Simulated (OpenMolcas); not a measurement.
# GeSiH5Cl (SMILES [SiH3][GeH2][Cl]), step by step, part 2 of 3

OpenMolcas 26.06.

### 5 An energy scan at SC-NEVPT2(2,2)/ANO-RCC-VDZP (DKH2, RICD fitting, pt2 variant SC-NEVPT2) (run 4)

File step4.inp:

```
>>> COPY $CurrDir/step2.RasOrb $Project.RasOrb
>>> ForEach K in (1, 2, 3, 4, 5, 6, 7, 8, 9)

&gateway
 coord = $CurrDir/point$K.xyz
 basis = ANO-RCC-VDZP
 group = NoSym
 ricd

&seward

&rasscf
 fileorb = $Project.RasOrb
 spin = 1
 nactel = 2 0 0
 inactive = 33
 ras2 = 2
 orblisting = Nothing

&caspt2
 sc-nevpt2
 frozen = 19
>>> EndDo
```

The run is started by

```bash
$ export MOLCAS_MEM=1860
$ pymolcas step4.inp > step4.log
```

Standard output:

```text
--- Start Module: gateway ---

                                              &GATEWAY

                       available to each process: 1.9 GB of memory, 1 thread

++    Symmetry information:
      ---------------------

                    Character Table for C1

                             E
                    a        1  x, y, xy, Rz, z, xz, Ry, yz, Rx, I
--

++    Basis set information:
      ----------------------

      Basis set label: SI.ANO-RCC...4S3P1D.

      Electronic valence basis set:
      ------------------
      Associated Effective Charge  14.000000 au
      Associated Actual Charge     14.000000 au
      Nuclear Model: Point charge

      Shell  nPrim  nBasis  Cartesian Spherical Contaminant
         s      17       4        X
         p      12       3        X
         d       5       1                 X

      Basis set label: GE.ANO-RCC...5S4P2D.

      Electronic valence basis set:
      ------------------
      Associated Effective Charge  32.000000 au
      Associated Actual Charge     32.000000 au
      Nuclear Model: Point charge

      Shell  nPrim  nBasis  Cartesian Spherical Contaminant
         s      20       5        X
         p      17       4        X
         d      11       2                 X

      Basis set label: CL.ANO-RCC...4S3P1D.

      Electronic valence basis set:
      ------------------
      Associated Effective Charge  17.000000 au
      Associated Actual Charge     17.000000 au
      Nuclear Model: Point charge

      Shell  nPrim  nBasis  Cartesian Spherical Contaminant
         s      17       4        X
         p      12       3        X
         d       5       1                 X

      Basis set label: H.ANO-RCC...2S1P.

      Electronic valence basis set:
      ------------------
      Associated Effective Charge   1.000000 au
      Associated Actual Charge      1.000000 au
      Nuclear Model: Point charge

      Shell  nPrim  nBasis  Cartesian Spherical Contaminant
         s       8       2        X
         p       4       1        X
--

++    Molecular structure info:
      -------------------------

                    ************************************************
                    **** Cartesian Coordinates / bohr, angstrom ****
                    ************************************************

     Center  Label                x              y              z                     x              y              z
        1      SI1             -1.329120       1.240220      -0.492070             -0.703340       0.656296      -0.260392
        2      GE2              1.395185      -1.666738       0.223744              0.738300      -0.882000       0.118400
        3      CL3              3.709721      -0.347143       3.337634              1.963100      -0.183700       1.766200
[... 4 lines of this table left out ...]
        8      H8               0.235460      -4.183665       1.094529              0.124600      -2.213900       0.579200

                    ***************************************
                    *    InterNuclear Distances / bohr    *
                    ***************************************

               1 SI1           2 GE2           3 CL3           4 H4            5 H5            6 H6
    1 SI1      0.000000
    2 GE2      4.047793        0.000000
    3 CL3      6.525050        4.098137        0.000000
    4 H4       2.809831        5.646270        9.003842        0.000000
    5 H5       2.804530        5.622582        7.036633        4.589619        0.000000
    6 H6       2.804475        5.623246        7.036508        4.589670        4.597334        0.000000
    7 H7       5.862961        2.904844        5.640981        6.767826        6.631015        8.112722
    8 H8       5.863764        2.904849        5.641003        6.768146        8.112843        6.633674

               7 H7            8 H8
    7 H7       0.000000
    8 H8       4.748239        0.000000

                    *******************************************
                    *    InterNuclear Distances / angstrom    *
                    *******************************************

               1 SI1           2 GE2           3 CL3           4 H4            5 H5            6 H6
    1 SI1      0.000000
    2 GE2      2.142000        0.000000
    3 CL3      3.452908        2.168641        0.000000
    4 H4       1.486899        2.987877        4.764628        0.000000
    5 H5       1.484093        2.975342        3.723626        2.428722        0.000000
    6 H6       1.484064        2.975693        3.723559        2.428749        2.432805        0.000000
    7 H7       3.102546        1.537177        2.985079        3.581379        3.508982        4.293068
    8 H8       3.102970        1.537180        2.985090        3.581549        4.293132        3.510389

               7 H7            8 H8
    7 H7       0.000000
    8 H8       2.512660        0.000000

                    **************************************
                    *    Valence Bond Angles / degree    *
                    **************************************
                          Atom centers                 Phi
                      4 H4       1 SI1      5 H5       109.67
                      4 H4       1 SI1      6 H6       109.67
                      5 H5       1 SI1      6 H6       110.10
                      7 H7       2 GE2      8 H8       109.63
--

            Nuclear Potential Energy            353.17388101 au

--- Stop Module: gateway /rc=_RC_ALL_IS_WELL_ ---
--- Module gateway spent 4 seconds ---

--- Start Module: seward ---

                                              &SEWARD

[... 124 lines left out ...]
                                         RASSCF iterations: Energy and convergence statistics
[... 23 lines left out ...]
      conf/sym  11     Coeff  Weight
[... 24 lines left out ...]
      Final state energy(ies):
[... 104 lines left out ...]
      Spin density orbitals for root   1 are written to the SPDORB.1 file
[... 93 lines left out ...]
      Reference energy:       -2850.4335200908
[... 16 lines left out ...]
      Total energy:           -2850.9466981557
[... 300 lines left out ...]
      Convergence after 11 iterations
[... 16 lines left out ...]
      Natural orbitals and occupation numbers for root  1
[... 23 lines left out ...]
::    RASSCF root number  1 Total energy:  -2850.45404956
[... 113 lines left out ...]
 ###    WARNING: User changed nr of frozen orbitals.                         ###
[... 84 lines left out ...]
      Total energy:           -2850.9622970733
[... 15 lines left out ...]
      Reference weight:           0.85722
[... 306 lines left out ...]
      Note: transformation to natural orbitals
[... 12 lines left out ...]
      *                                                    Final results                                                     *
[... 20 lines left out ...]
      Von Neumann Entropy (Root   1) =  0.11285
[... 158 lines left out ...]
      Imaginary shift                            0.00
[... 40 lines left out ...]
      Reference weight:           0.85699
[... 27 lines left out ...]
::    SC-NEVPT2 Root  1     Total energy:  -2850.95449916
[... 295 lines left out ...]
      printout of CI-coefficients larger than  0.05 for root  1
[... 12 lines left out ...]
++    Final optimization conditions:
[... 46 lines left out ...]
      Dipole Moment (debye):
[... 147 lines left out ...]
 Compute H0 matrices for state    1
[... 29 lines left out ...]
  FINAL SC-NEVPT2 RESULT:
[... 225 lines left out ...]
      Nuclear repulsion energy =  294.37724601
[... 91 lines left out ...]
      energy=   -2850.394553
[... 15 lines left out ...]
      RASSCF energy for state  1                  -2850.39455347
[... 111 lines left out ...]
      Natural orbitals for root   1 are written to the RASORB.1 file
[... 92 lines left out ...]
  FINAL PC-NEVPT2 RESULT:
[... 15 lines left out ...]
      Reference energy:       -2850.3945534688
[... 292 lines left out ...]
                                         RASSCF iterations: Energy and convergence statistics
[... 23 lines left out ...]
      conf/sym  11     Coeff  Weight
[... 24 lines left out ...]
      Final state energy(ies):
[... 102 lines left out ...]
      Spin density orbitals for root   1 are written to the SPDORB.1 file
[... 93 lines left out ...]
      Reference energy:       -2850.3696900007
[... 16 lines left out ...]
      Total energy:           -2850.8656461563
[... 300 lines left out ...]
      Convergence after  9 iterations
[... 16 lines left out ...]
      Natural orbitals and occupation numbers for root  1
[... 23 lines left out ...]
::    RASSCF root number  1 Total energy:  -2850.35959500
[... 112 lines left out ...]
 ###    WARNING: User changed nr of frozen orbitals.                         ###
[... 84 lines left out ...]
      Total energy:           -2850.8540266553
[... 15 lines left out ...]
      Reference weight:           0.85788
[... 306 lines left out ...]
      Note: transformation to natural orbitals
[... 12 lines left out ...]
      *                                                    Final results                                                     *
[... 20 lines left out ...]
      Von Neumann Entropy (Root   1) =  0.99455
[... 156 lines left out ...]
      Imaginary shift                            0.00
[... 40 lines left out ...]
      Reference weight:           0.85811
[... 27 lines left out ...]
::    SC-NEVPT2 Root  1     Total energy:  -2850.85104852
[... 296 lines left out ...]
      printout of CI-coefficients larger than  0.05 for root  1
[... 12 lines left out ...]
++    Final optimization conditions:
[... 46 lines left out ...]
      Dipole Moment (debye):
[... 26 lines left out ...]
      Total        0.3284   0.4538  -0.3410  -0.1103  -0.1091  -0.1091  -0.0564  -0.0564
--

      Natural Bond Order analysis for root number:  1

++    Natural Bond Order analysis
      ---------------------------
      Based on LoProp computed density
      -------------------------------------------------------------------------------------
      Atom A       Atom B       Bond Order
      -------------------------------------------------------------------------------------
      NBO located      1.003 non-bonded electrons on atom SI1
      NBO located      0.999 non-bonded electrons on atom SI1
      NBO located      1.000 non-bonded electrons on atom SI1
      NBO located      1.000 non-bonded electrons on atom SI1
      NBO located      1.000 non-bonded electrons on atom SI1
      NBO located      1.004 non-bonded electrons on atom GE2
      NBO located      1.002 non-bonded electrons on atom GE2
      NBO located      0.998 non-bonded electrons on atom GE2
      NBO located      0.998 non-bonded electrons on atom GE2
      NBO located      0.999 non-bonded electrons on atom GE2
      NBO located      0.999 non-bonded electrons on atom GE2
      NBO located      0.999 non-bonded electrons on atom GE2
      NBO located      1.000 non-bonded electrons on atom GE2
      NBO located      1.000 non-bonded electrons on atom GE2
      NBO located      1.000 non-bonded electrons on atom GE2
      NBO located      1.000 non-bonded electrons on atom GE2
      NBO located      1.000 non-bonded electrons on atom GE2
      NBO located      1.000 non-bonded electrons on atom GE2
      NBO located      1.000 non-bonded electrons on atom GE2
      NBO located      1.008 non-bonded electrons on atom CL3
      NBO located      1.000 non-bonded electrons on atom CL3
      NBO located      1.000 non-bonded electrons on atom CL3
      NBO located      1.000 non-bonded electrons on atom CL3
      NBO located      1.000 non-bonded electrons on atom CL3
      NBO located      1.000 non-bonded electrons on atom CL3
      The remaining   10.869 electrons are to be considered as diffuse
--

--

      Average orbitals are written to the RASORB file
      Natural orbitals for root   1 are written to the RASORB.1 file
      Spin density orbitals for root   1 are written to the SPDORB.1 file

--- Stop Module: rasscf /rc=_RC_ALL_IS_WELL_ ---
--- Module rasscf spent 3 seconds ---

--- Start Module: caspt2 ---

                                              &CASPT2

                       available to each process: 1.9 GB of memory, 1 thread

 ###############################################################################
 ###    WARNING: User changed nr of frozen orbitals.                         ###
 ###############################################################################

++    Wave function specifications:
      -----------------------------

      Number of closed shell electrons          28
      Number of electrons in active shells       2
      Max number of holes in RAS1 space          0
      Max number of electrons in RAS3 space      0
      Number of inactive orbitals               14
      Number of active orbitals                  2
      Number of secondary orbitals              53
      Spin quantum number                      0.0
      State symmetry                             1
      Number of CSFs                             3
      Number of CASSCF root(s) available         1
      NEVPT2 state passed to geometry opt.       1
      A file JOBMIX will be created
      This is a CASSCF or RASSCF reference function
--

++    Orbital specifications:
      -----------------------

      Symmetry species                           1
                                                 a
      Frozen orbitals                           19
      Inactive orbitals                         14
      Active orbitals                            2
      Secondary orbitals                        53
      Deleted orbitals                           0
      Number of basis functions                 88
--

++    NEVPT2 specifications:
      ----------------------

      Type of calculation                        SS-NEVPT2
      Internal contraction for energies          partially and strongly contracted
                                                 (PC-NEVPT2 and SC-NEVPT2)
      Denominator threshold for SC-NEVPT2        1.00E-09
      Fock operator                              state-specific
      0th-order Hamiltonian                      DYALL
      IPEA shift                                 0.00
      Real shift                                 0.00
      Imaginary shift                            0.00
      The input orbitals will be transformed to quasi-canonical
--

--------------------------------------------------------------------------------
 Estimated memory requirements:
  POLY3 :                   250070
  RHS:                      569554
  SIGMA :                   550510
  PRPCTL:                        0
 Available workspace:    232486788

++ NEVPT2 computation for group   1

********************************************************************************
 Multi-State initialization phase begins for group   1
--------------------------------------------------------------------------------
********************************************************************************
 Compute H0 matrices for state    1
--------------------------------------------------------------------------------
--------------------------------------------------------------------------------
 H0 matrices have been computed.

********************************************************************************
  NEVPT2 EQUATION SOLUTION
--------------------------------------------------------------------------------

  Total nr of NEVPT2 parameters:
   Before reduction:      387630
   After  reduction:      379719

 Variance of |WF0>:       2.2358067702
-----------------------------------------------------------------------------------------------------------------------------

  FINAL PC-NEVPT2 RESULT:

      Reference energy:       -2850.3570419578
      E2 (Non-variational):      -0.4935132476
      E2 (Variational):          -0.4935132476
      Total energy:           -2850.8505552055
      Residual norm:              0.0000000000
      Reference weight:           0.85818

      Contributions to the PC-NEVPT2 correlation energy
      Active & Virtual Only:         -0.0000042974
      One Inactive Excited:          -0.0378153344
      Two Inactive Excited:          -0.4556936159

  FINAL SC-NEVPT2 RESULT:

      Reference energy:       -2850.3570419578
      E2 (Non-variational):      -0.4935130106
      E2 (Variational):          -0.4935130106
      Total energy:           -2850.8505549684
      Residual norm:              0.0000000000
      Reference weight:           0.85818

      Contributions to the SC-NEVPT2 correlation energy
      Active & Virtual only:         -0.0000043262
      One Inactive Excited:          -0.0378150740
      Two Inactive Excited:          -0.4556936104

   (Skip denominator check etc. with SC-NEVPT2 wavefunction)

   (Skipping property calculation,
    use PROP keyword to activate)
--

  Total SC-NEVPT2 energies:
::    SC-NEVPT2 Root  1     Total energy:  -2850.85055497

  A NEW JOBIPH FILE NAMED 'JOBMIX' IS PREPARED.
********************************************************************************
--- Stop Module: caspt2 /rc=_RC_ALL_IS_WELL_ ---
--- Module caspt2 spent 1 second ---

>>> END FOREACH

.##################.
.# Happy landing! #.
.##################.

    Timing: Wall=125.23 User=110.00 System=14.28
```

Run time: 2.1 min. Hardware: 1 thread of AMD EPYC 7R43 (Zen 3), shared host; peak memory 0.25 GiB.

The scan, from its lowest point:

```csv
Ge2–Si1 (Å),energy (kJ/mol)
2.142,40.9
2.380,0.0
2.618,20.4
2.975,89.3
3.451,181.8
4.046,253.7
4.760,284.2
5.712,292.0
7.140,293.3
```

[end of part 2 of 3]
